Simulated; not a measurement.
# BrFH2OSn: rigid scan of one bond angle from a Python script

A script is to give a rigid scan of one bond angle; the system is BrFH2OSn.

Computed with an electronic-structure code through its Python package. Level of theory: PBE0/def2-SVP.

### 1 The system

Bond lengths: O1–Sn2 1.948 Å, Sn2–F3 1.913 Å, Sn2–Br4 2.513 Å, O1–H5 1.047 Å, Sn2–H6 1.734 Å. Angles: O1–Sn2–F3 107.6°, O1–Sn2–Br4 110.9°, O1–Sn2–H6 109.7°, F3–Sn2–Br4 108.2°, F3–Sn2–H6 109.7°, Br4–Sn2–H6 110.7°, Sn2–O1–H5 104.6°.

The script holds or builds the structure itself.

### 2 The script

bend_brfh2osn.py reads:

```python
import dft as az
from ase import Atoms

atoms = Atoms(['O', 'Sn', 'F', 'Br', 'H', 'H'], positions=[
    (-0.0525, 0.3359, -1.5818),
    (0.1965, -0.2674, 0.2541),
    (2.0195, -0.815, 0.4409),
    (-0.2305, 1.6013, 1.879),
    (-1.037, 0.6907, -1.6127),
    (-0.8538, -1.6095, 0.5744),
])

first = (
    az.Crystal.molecule_from_ase(atoms).calculation()
    .basis(gaussian='def2-SVP')
    .functional('pbe0')
    .relax(force_tolerance=0.02, max_steps=80)
)
atoms.positions = first.run().report['positions_ang']

rows = []
for angle in [85, 95, 105, 115, 125, 140, 160]:
    bent = atoms.copy()
    bent.set_angle(1, 0, 4, angle, indices=[4])
    calculation = (
        az.Crystal.molecule_from_ase(bent).calculation()
        .basis(gaussian='def2-SVP')
        .functional('pbe0')
    )
    rows.append((angle, calculation.run().report['free_energy_ev']))
floor = min(e for _, e in rows)
for angle, e in rows:
    print(f'angle Sn1-O0-H4 = {angle:3d} deg   {1000 * (e - floor):9.1f} meV')
```

### 3 The calls as engine input

The package turns the script's settings into the engine's input (first run):

```yaml
crystal:
  periodic: [false, false, false]
  atoms:
    - { symbol: O, position_ang: [-0.0525, 0.3359, -1.5818] }
    - { symbol: Sn, position_ang: [0.1965, -0.2674, 0.2541] }
    - { symbol: F, position_ang: [2.0195, -0.815, 0.4409] }
    - { symbol: Br, position_ang: [-0.2305, 1.6013, 1.879] }
    - { symbol: H, position_ang: [-1.037, 0.6907, -1.6127] }
    - { symbol: H, position_ang: [-0.8538, -1.6095, 0.5744] }
basis:
  gaussian:
    orbitals: def2-SVP
hamiltonian:
  xc: pbe0
relax:
  f_tol: 0.02
  max_steps: 80
```

### 4 Launch

Run with:

```console
> python bend_brfh2osn.py
```

Log:

```text
angle Sn1-O0-H4 =  85 deg       373.1 meV
angle Sn1-O0-H4 =  95 deg       137.7 meV
angle Sn1-O0-H4 = 105 deg        23.1 meV
angle Sn1-O0-H4 = 115 deg         0.0 meV
angle Sn1-O0-H4 = 125 deg        44.3 meV
angle Sn1-O0-H4 = 140 deg       189.4 meV
angle Sn1-O0-H4 = 160 deg       419.1 meV
```

Wall time 1.8 min (1 thread of Arm Neoverse V2, shared host); peak memory 0.31 GiB.

### 5 How the relaxation of run 0 went

The steps of the relaxation:

```
step  energy from step 1 (eV)  largest force component (eV/Å)
   1                   0.0000                          3.0083
   2                  -0.1767                          1.3888
   3                  -0.2125                          0.8018
   4                  -0.2199                          0.4087
   5                  -0.2572                          0.5287
   6                  -0.1779                          2.9244
   7                  -0.2826                          0.1234
   8                  -0.2967                          0.2249
   9                  -0.3050                          0.0893
  10                  -0.3050                          0.0842
  11                  -0.1751                          2.3926
  12                  -0.3061                          0.0136
  13                  -0.3062                          0.0688
  14                  -0.3063                          0.0064
```

Step 1 is the start. Steps 6, 11 were tried and not accepted.

Before: Bond lengths: O1–Sn2 1.948 Å, Sn2–F3 1.913 Å, Sn2–Br4 2.513 Å, O1–H5 1.047 Å, Sn2–H6 1.734 Å. Angles: O1–Sn2–F3 107.6°, O1–Sn2–Br4 110.9°, O1–Sn2–H6 109.7°, F3–Sn2–Br4 108.2°, F3–Sn2–H6 109.7°, Br4–Sn2–H6 110.7°, Sn2–O1–H5 104.6°.

After: Bond lengths: O1–Sn2 1.960 Å, Sn2–F3 1.932 Å, Sn2–Br4 2.473 Å, O1–H5 0.965 Å, Sn2–H6 1.695 Å. Angles: O1–Sn2–F3 106.5°, O1–Sn2–Br4 110.4°, O1–Sn2–H6 110.0°, F3–Sn2–Br4 104.9°, F3–Sn2–H6 109.9°, Br4–Sn2–H6 114.8°, Sn2–O1–H5 112.9°.

Run 0 is this relaxation; the runs after it count from 1.

### 6 Run by run

The 7 runs, in the order started:

```
run  energy from run 4 (eV)  SCF cycles  CPU time (s)
  1                  0.3731          18           3.8
  2                  0.1377          18           3.8
  3                  0.0231          18           3.8
  4                  0.0000          18           3.8
  5                  0.0443          18           3.8
  6                  0.1894          18           3.8
  7                  0.4191          18           3.8
```

### 7 Results

```
                    quantity                    value
               runs compared                        7
angle Sn1-O0-H4 (as printed)  160 deg       419.1 meV
```

All 7 runs converged. Run 0: After 11 moves the largest shift is 0.841 Å, of atom 5 (H). So large a move can change the bonding: the results belong to the relaxed structure. The scan is rigid, and the energies are electronic, in a modest basis. The zero is the lowest point of the grid, which needn't be the minimum. def2 sets replace the cores of elements past krypton by effective core potentials.
